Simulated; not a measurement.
# RbCu: from a guess to a relaxed structure, part 4 of 4

Aim: relax a trial structure of RbCu and see where it ends.

DFT PBE, scalar-relativistic, plane waves, PAW. Earlier steps stand in the parts before.

## (5) Changed: mp_grid.grid [6, 6, 6]

File input.yaml:

```yaml
crystal:
  lattice:
    - [0.0, 3.5377486151, 3.5377486151]
    - [3.5377486151, 0.0, 3.5377486151]
    - [3.5377486151, 3.5377486151, 0.0]
  atoms:
    - { symbol: Rb, position: [0.5, 0.5, 0.5] }
    - { symbol: Cu, position: [0.0, 0.0, 0.0] }
basis:
  ecutwfc: 420
kpoints:
  mp_grid: { grid: [6, 6, 6] }
hamiltonian:
  xc: pbe
scf:
  occupations: { method: gaussian, width: 0.02 }
output:
  forces: true
  eigenvalues: true
  stress: true
relax:
  adjacent_minimum: "off"
  f_tol: 0.01
  max_steps: 80
  cell: { stress_tol: 0.05 }
```

Command:

```bash
$ dft run input.yaml --threads 1 --pin off --max-ram 2560MiB --backend cpu --events-out ev --progress --plain --runs-dir out
```

The log of the run:

```text
Warning: RAYON_NUM_THREADS=1 ignored (pool sized by the plan → 1); use --threads N
The last accepted step is kept in <dir> (removed where the run ends without a failure and the disk answers)
Engine: dft, aarch64-unknown-linux-gnu
Pseudopotentials: kind: paw
Pseudopotential: Rb, paw, valence charge 9, recommended cutoff 420 eV (normal), Rb.paw
Pseudopotential: Cu, paw, valence charge 19, recommended cutoff 420 eV (normal), Cu.paw
Functional definition: PBE
  parameter kappa = 0.804
  parameter beta = 0.06672455060314922
  exchange = pbe_x(kappa = kappa, mu = beta*pi^2/3)
  correlation = pbe_c(beta = beta)
Crystal: 2 atoms, lattice volume = 88.555 Å³
Basis set: ecut = 420 eV, 1759 PW (Γ), exchange–correlation on 72×72×72 points (8 copies of the dense FFT grid, shifted against one another)
Bands: 18, of which v1, the nominal top of the filled ones, is band 14 counted from 1 (13 counted from 0)
Symmetry: 48 space group operations
Space group: Fm-3m (ITA 225), of the structure as read, at distance tolerance 4.5e-5 Å
k-points: 16 of 216
Non-local potential: Rb, projectors of the file, l = 0: 3, l = 1: 2, l = 2: 2
Non-local potential: Cu, projectors of the file, l = 0: 3, l = 1: 2, l = 2: 3, l = 3: 1
PAW form: soft (Blöchl's): semilocal exchange-correlation on the pseudo side does not see the compensation charge
PAW one-centre angular grid: Rb, 110 points (default); XC on 64 Gauss nodes
PAW one-centre angular grid: Cu, 590 points (default); XC on 64 Gauss nodes
Initial density: superposition of atomic densities (neutral atoms: chi_scale 0, normalization atom), corrected by the library's trained network
Initial wavefunctions: pseudopotential atomic-orbital guess
Functional: x = pbe(κ = 0.804, μ = 0.2195149727645171), c = pbe(β = 0.06672455060314922)
SCF iter   1: F=—  HF=-9891.449684 eV  |F-HF|=—  |Δ(HF+E_count)|=         —  Δρ=2.97e-3  dr2=8.62e-3  ethr=1.77e-3  ⟨swp⟩=5.6  Hψ=1506  notcnv=0
preconditioner: auto → none  [insulator: Δε(μ)=1.294 eV  Ē_g=7.969 eV  σ=0.020 eV  W_gap=1.00  n_scr=14 (ndim 8)  ℏωp=16.7 eV  f_vac=0.173  D(μ)=0.00/eV (n_scr^D=0)  ε∞_Penn≈5.4]
SCF iter   2: F=—  HF=-9891.453842 eV  |F-HF|=—  |Δ(HF+E_count)|=   4.16e-3  Δρ=6.30e-3  dr2=2.24e-2  ethr=3.08e-5  ⟨swp⟩=3.4  Hψ=702  notcnv=0
SCF iter   3: F=—  HF=-9891.449310 eV  |F-HF|=—  |Δ(HF+E_count)|=   4.53e-3  Δρ=3.51e-4  dr2=1.75e-4  ethr=3.08e-5  ⟨swp⟩=2.2  Hψ=479  notcnv=0
SCF iter   4: F=—  HF=-9891.449333 eV  |F-HF|=—  |Δ(HF+E_count)|=   2.28e-5  Δρ=1.36e-4  dr2=9.08e-6  ethr=6.24e-7  ⟨swp⟩=2.0  Hψ=430  notcnv=0
SCF iter   5: F=—  HF=-9891.449336 eV  |F-HF|=—  |Δ(HF+E_count)|=   3.61e-6  Δρ=3.55e-5  dr2=8.46e-7  ethr=3.24e-8  ⟨swp⟩=2.2  Hψ=416  notcnv=0
SCF iter   6: F=-9891.449336 eV  HF=-9891.449336 eV  |F-HF|=1.52e-8  |Δ(HF+E_count)|=   7.93e-8  Δρ=5.49e-6  dr2=2.38e-8  ethr=3.57e-10  ⟨swp⟩=5.9  Hψ=1400  notcnv=0
SCF 1 converged in 6 iterations: F = -9891.449336 eV  dr2 = 2.38e-8
relax step   1: F+E_penalty+E_count = -9891.44933635 eV  Δ(F+E_penalty+E_count) = +0.000e0 eV  max|allowed force component| = 5.325e-30 eV/Å  Δτ_max = 0.0000 Å  P = +0.180 GPa  Ω = 88.555 Å³  (6 SCF iters, dr2 threshold 1.00e-7 eV, accepted)
Crystal: 2 atoms, lattice volume = 89.078 Å³
Basis set: ecut = 420 eV, 1807 PW (Γ), exchange–correlation on 72×72×72 points (8 copies of the dense FFT grid, shifted against one another)
Initial density: handed on by an earlier stage of this run
Initial wavefunctions: those handed on with the density
iter 1 solved again at ethr=1.28e-6 eV; its pass at ethr=3.10e-3 eV (dr2=3.57e-4 eV) is discarded
SCF iter   1: F=—  HF=-9891.449902 eV  |F-HF|=—  |Δ(HF+E_count)|=         —  Δρ=7.36e-4  dr2=4.46e-4  ethr=1.28e-6  ⟨swp⟩=2.5  Hψ=1732  notcnv=0
preconditioner: auto → none  [insulator: Δε(μ)=1.270 eV  Ē_g=7.928 eV  σ=0.020 eV  W_gap=1.00  n_scr=14 (ndim 8)  ℏωp=16.7 eV  f_vac=0.183  D(μ)=0.00/eV (n_scr^D=0)  ε∞_Penn≈5.4]
SCF iter   2: F=—  HF=-9891.450064 eV  |F-HF|=—  |Δ(HF+E_count)|=   1.62e-4  Δρ=1.42e-3  dr2=1.16e-3  ethr=1.28e-6  ⟨swp⟩=2.0  Hψ=573  notcnv=0  recentre
SCF iter   3: F=—  HF=-9891.449816 eV  |F-HF|=—  |Δ(HF+E_count)|=   2.48e-4  Δρ=7.82e-5  dr2=7.62e-6  ethr=1.28e-6  ⟨swp⟩=2.2  Hψ=495  notcnv=0
SCF iter   4: F=—  HF=-9891.449810 eV  |F-HF|=—  |Δ(HF+E_count)|=   6.91e-6  Δρ=3.39e-5  dr2=4.29e-7  ethr=2.72e-8  ⟨swp⟩=2.0  Hψ=383  notcnv=0
SCF iter   5: F=-9891.449810 eV  HF=-9891.449810 eV  |F-HF|=1.61e-8  |Δ(HF+E_count)|=   3.87e-7  Δρ=7.49e-6  dr2=3.91e-8  ethr=2.90e-10  ⟨swp⟩=6.0  Hψ=1345  notcnv=0
SCF 2 converged in 5 iterations: F = -9891.449810 eV  dr2 = 3.91e-8
relax step   2: F+E_penalty+E_count = -9891.44980991 eV  Δ(F+E_penalty+E_count) = -4.736e-4 eV  max|allowed force component| = 9.072e-30 eV/Å  Δτ_max = 0.0000 Å  P = +0.136 GPa  Ω = 89.078 Å³  energy of the carried Pulay correction = -4.241e-5 eV  (5 SCF iters, dr2 threshold 8.13e-8 eV, accepted)
Crystal: 2 atoms, lattice volume = 90.716 Å³
iter 1 solved again at ethr=1.49e-5 eV; its pass at ethr=3.10e-3 eV (dr2=4.17e-3 eV) is discarded
SCF iter   1: F=—  HF=-9891.451208 eV  |F-HF|=—  |Δ(HF+E_count)|=         —  Δρ=2.24e-3  dr2=4.23e-3  ethr=1.49e-5  ⟨swp⟩=1.1  Hψ=1739  notcnv=0
preconditioner: auto → none  [insulator: Δε(μ)=1.310 eV  Ē_g=7.930 eV  σ=0.020 eV  W_gap=1.00  n_scr=14 (ndim 8)  ℏωp=16.5 eV  f_vac=0.192  D(μ)=0.00/eV (n_scr^D=0)  ε∞_Penn≈5.4]
SCF iter   2: F=—  HF=-9891.452707 eV  |F-HF|=—  |Δ(HF+E_count)|=   1.50e-3  Δρ=4.35e-3  dr2=1.11e-2  ethr=1.49e-5  ⟨swp⟩=2.9  Hψ=605  notcnv=0  recentre
SCF iter   3: F=—  HF=-9891.450397 eV  |F-HF|=—  |Δ(HF+E_count)|=   2.31e-3  Δρ=2.67e-4  dr2=8.99e-5  ethr=1.49e-5  ⟨swp⟩=2.0  Hψ=497  notcnv=0
SCF iter   4: F=—  HF=-9891.450384 eV  |F-HF|=—  |Δ(HF+E_count)|=   1.32e-5  Δρ=1.41e-4  dr2=7.70e-6  ethr=3.21e-7  ⟨swp⟩=2.0  Hψ=414  notcnv=0
SCF iter   5: F=—  HF=-9891.450386 eV  |F-HF|=—  |Δ(HF+E_count)|=   2.64e-6  Δρ=2.32e-5  dr2=3.14e-7  ethr=2.75e-8  ⟨swp⟩=2.0  Hψ=384  notcnv=0
SCF iter   6: F=—  HF=-9891.450386 eV  |F-HF|=—  |Δ(HF+E_count)|=   1.26e-7  Δρ=1.67e-5  dr2=8.93e-8  ethr=1.65e-10  ⟨swp⟩=6.1  Hψ=1462  notcnv=0
SCF iter   7: F=-9891.450386 eV  HF=-9891.450386 eV  |F-HF|=8.93e-10  |Δ(HF+E_count)|=   2.41e-8  Δρ=1.75e-6  dr2=1.48e-9  ethr=1.65e-10  ⟨swp⟩=4.0  Hψ=899  notcnv=0
SCF 3 converged in 7 iterations: F = -9891.450386 eV  dr2 = 1.48e-9
relax step   3: F+E_penalty+E_count = -9891.45038633 eV  Δ(F+E_penalty+E_count) = -5.764e-4 eV  max|allowed force component| = 5.892e-30 eV/Å  Δτ_max = 0.0000 Å  P = +0.005 GPa  Ω = 90.716 Å³  energy of the carried Pulay correction = -1.735e-4 eV  (7 SCF iters, dr2 threshold 4.61e-8 eV, accepted)
Initial wavefunctions: pseudopotential atomic-orbital guess (no wavefunctions were taken with the density)
iter 1 solved again at ethr=1.66e-7 eV; its pass at ethr=3.10e-3 eV (dr2=4.63e-5 eV) is discarded
SCF iter   1: F=—  HF=-9891.444967 eV  |F-HF|=—  |Δ(HF+E_count)|=         —  Δρ=2.89e-4  dr2=1.16e-5  ethr=1.66e-7  ⟨swp⟩=3.6  Hψ=2358  notcnv=0
preconditioner: auto → none  [insulator: Δε(μ)=1.284 eV  Ē_g=7.899 eV  σ=0.020 eV  W_gap=1.00  n_scr=14 (ndim 8)  ℏωp=16.5 eV  f_vac=0.189  D(μ)=0.00/eV (n_scr^D=0)  ε∞_Penn≈5.4]
SCF iter   2: F=—  HF=-9891.449236 eV  |F-HF|=—  |Δ(HF+E_count)|=   4.27e-3  Δρ=2.47e-4  dr2=2.91e-5  ethr=4.15e-8  ⟨swp⟩=2.3  Hψ=486  notcnv=0
SCF iter   3: F=—  HF=-9891.449720 eV  |F-HF|=—  |Δ(HF+E_count)|=   4.84e-4  Δρ=1.16e-4  dr2=7.80e-7  ethr=4.15e-8  ⟨swp⟩=2.0  Hψ=390  notcnv=0
SCF iter   4: F=—  HF=-9891.450200 eV  |F-HF|=—  |Δ(HF+E_count)|=   4.80e-4  Δρ=7.55e-5  dr2=6.81e-7  ethr=2.78e-9  ⟨swp⟩=2.1  Hψ=470  notcnv=0
SCF iter   5: F=—  HF=-9891.450542 eV  |F-HF|=—  |Δ(HF+E_count)|=   3.42e-4  Δρ=1.61e-5  dr2=6.33e-8  ethr=2.43e-9  ⟨swp⟩=2.0  Hψ=429  notcnv=0
SCF iter   6: F=—  HF=-9891.450551 eV  |F-HF|=—  |Δ(HF+E_count)|=   8.56e-6  Δρ=4.34e-6  dr2=8.14e-9  ethr=2.26e-10  ⟨swp⟩=2.0  Hψ=384  notcnv=0
SCF iter   7: F=—  HF=-9891.450551 eV  |F-HF|=—  |Δ(HF+E_count)|=   4.53e-7  Δρ=9.94e-7  dr2=1.01e-9  ethr=2.91e-11  ⟨swp⟩=2.0  Hψ=366  notcnv=0
SCF iter   8: F=—  HF=-9891.450551 eV  |F-HF|=—  |Δ(HF+E_count)|=   7.91e-9  Δρ=1.51e-7  dr2=3.27e-11  ethr=3.59e-12  ⟨swp⟩=2.0  Hψ=384  notcnv=0
SCF iter   9: F=-9891.450551 eV  HF=-9891.450551 eV  |F-HF|=0.00e0  |Δ(HF+E_count)|=  2.73e-11  Δρ=4.24e-8  dr2=2.90e-12  ethr=1.00e-12  ⟨swp⟩=5.9  Hψ=1246  notcnv=0
SCF 4 converged in 9 iterations: F = -9891.450551 eV  dr2 = 2.90e-12
relax step   4: F+E_penalty+E_count = -9891.45055118 eV  Δ(F+E_penalty+E_count) = -1.649e-4 eV  max|allowed force component| = 5.818e-30 eV/Å  Δτ_max = 0.0000 Å  P = +0.002 GPa  Ω = 90.716 Å³  stress off target by 2.13e-3 GPa  SCF on the basis re-selected at this cell (its energy is not comparable with the rows above)  (9 SCF iters)
basis re-selected at this cell: Δ(F+E_penalty+E_count) = -1.649e-4 eV, ΔP = -0.002 GPa vs the last step (what re-selecting the basis moved, of the pressure what is left beyond the Pulay correction that the steps carried, after the strain that the cell walked since its last selection, with what the two solves' SCF thresholds leave and, on support functions, any second-order correction that the steps lacked; it is no measure of the basis error at this ecutwfc). This SCF's stress stands 2.13e-3 GPa from its target on what of the cell is left free (relax.cell.stress_tol is 5.00e-2 GPa) and its largest allowed force component is 5.82e-30 eV/Å (relax.f_tol is 1.00e-2 eV/Å): within both
SCF converged after 9 iterations
Free energy (F): -9891.450551 eV
Harris-Foulkes:  -9891.450551 eV  (|F-HF|=0.00e0)
Internal energy: -9891.450551 eV  (E = F + TS)
E sigma→0 (E₀):  -9891.450551 eV
Fermi energy:    3.057884 eV
--- Per-component energies (eV) ---
  E_band       = -678.698543
  E_kinetic    = 493.620270
  E_local      = -7066.253816  (includes V_loc(G=0)·N_el)
  E_nonlocal   = 572.006524
  E_hartree    = 3037.744331
  E_xc         = -216.871546
  E_vxc        = -247.868052  (∫ρ·V_xc dr)
  E_paw        = -4289.891420  (= ΣΔE_a)
  E_vpaw       = -505.692237  (= ΣTr[D̂ρ^β])
  E_aug_tail   = 0.000269  (compensation charges beyond the density's cutoff)
  E_ewald      = -2421.805163
  E_smearing   = -0.000000  (= −TS)
  E_closure    = 0.000000  (closes the sum)
  Σ components = -9891.450551   (vs F -9891.450551, Δ=0.00e0)
--- Forces (eV/Å), atoms counted from 1 ---
  atom   1  Rb     0.00000000    -0.00000000     0.00000000
  atom   2  Cu    -0.00000000     0.00000000    -0.00000000
  max |Σ_I F_I| component: 1.15e-29 eV/Å
--- Stress (GPa, compression-positive) ---
        0.002133       0.000000       0.000000
        0.000000       0.002133       0.000000
        0.000000       0.000000       0.002133
  P = ⅓ Tr σ = 0.0021 GPa (0.021 kbar)
--- Band table (eV; the first three rows and the last of 16) ---
  k-point 0: bands = ["-107.5927", "-64.9989", "-64.9989", "-64.9989", "-24.2202", "-8.2844", "-8.2844", "-8.2844", "0.5383", "2.0680", "2.0680", "2.0792", "2.0792", "2.0792", "8.1589", "8.1589", "8.1589", "8.5144"]
  k-point 1: bands = ["-107.5927", "-64.9989", "-64.9989", "-64.9989", "-24.2192", "-8.3147", "-8.2883", "-8.2883", "0.8187", "2.0812", "2.0829", "2.0829", "2.0950", "2.0950", "6.5463", "7.4406", "7.4406", "8.5566"]
  k-point 2: bands = ["-107.5927", "-64.9989", "-64.9989", "-64.9989", "-24.2170", "-8.3736", "-8.2960", "-8.2960", "1.5612", "2.1072", "2.1072", "2.1081", "2.1345", "2.1345", "4.7591", "6.6698", "6.6698", "8.6292"]
  k-point 15: bands = ["-107.5927", "-64.9989", "-64.9989", "-64.9989", "-24.2146", "-8.3703", "-8.3396", "-8.3276", "2.0474", "2.0509", "2.1226", "2.1310", "2.1673", "2.2724", "5.0155", "5.6255", "5.9483", "8.3906"]
--- Relaxed structure (3 steps of the walk, 3 accepted, 1 SCFs on fresh bases) ---
  F+E_penalty+E_count = -9891.45055118 eV   max|allowed force component| = 5.818e-30 eV/Å   (the final SCF, on the basis selected at the relaxed cell)
  cell:  # Å, volume = 90.7164 Å³
    - [-1.3789350564023692e-33, 3.566306303589404, 3.566306303589404]
    - [3.566306303589404, -1.1623817450043065e-33, 3.566306303589404]
    - [3.566306303589404, 3.566306303589404, 1.1464587074015075e-34]
  atoms:
    - { symbol: Rb, position: [0.5, 0.5, 0.5] }
    - { symbol: Cu, position: [9.21500655369177e-37, -2.1265399763283156e-37, -2.4809633023247706e-36] }
```

Wall time 8.2 s (1 thread of Arm Neoverse V1, shared host); peak memory 0.34 GiB.

```
    run     ending  energy change  pressure (GPa)  gap (eV)  force (eV/Å)  cycles   time
 step 4  converged              0             0.0      1.28          0.00       -   13 s
variant  converged   0.0 meV/atom             0.0      1.28          0.00       -  8.2 s
```

Changing the k-point mesh leaves the energy as it was (0.0 meV/atom). Cost: 8.2 s against 13 s.

## (6) Results

This closing draws on all 4 parts. Changes of volume or cell count from the first structure of part 1.

```
                              quantity                                                                      value
symmetry at the end (tolerance 0.02 Å)                                                space group Fm-3m (No. 225)
                     conventional cell  a = 7.133 Å, b = 7.133 Å, c = 7.133 Å, α = 90.00°, β = 90.00°, γ = 90.00°
                                volume                                                              45.36 Å³/atom
              energy over the elements                                                              +0.54 eV/atom
                       gap on the mesh                                                                    1.28 eV
```

**Reading.** The space group Fm-3m (No. 225) is kept, and the volume per atom grows by 127.5 % from the first guess. With a positive formation energy it can't be a ground state. No finished test with a distortion of lower symmetry is shown, so the end may be a saddle point.
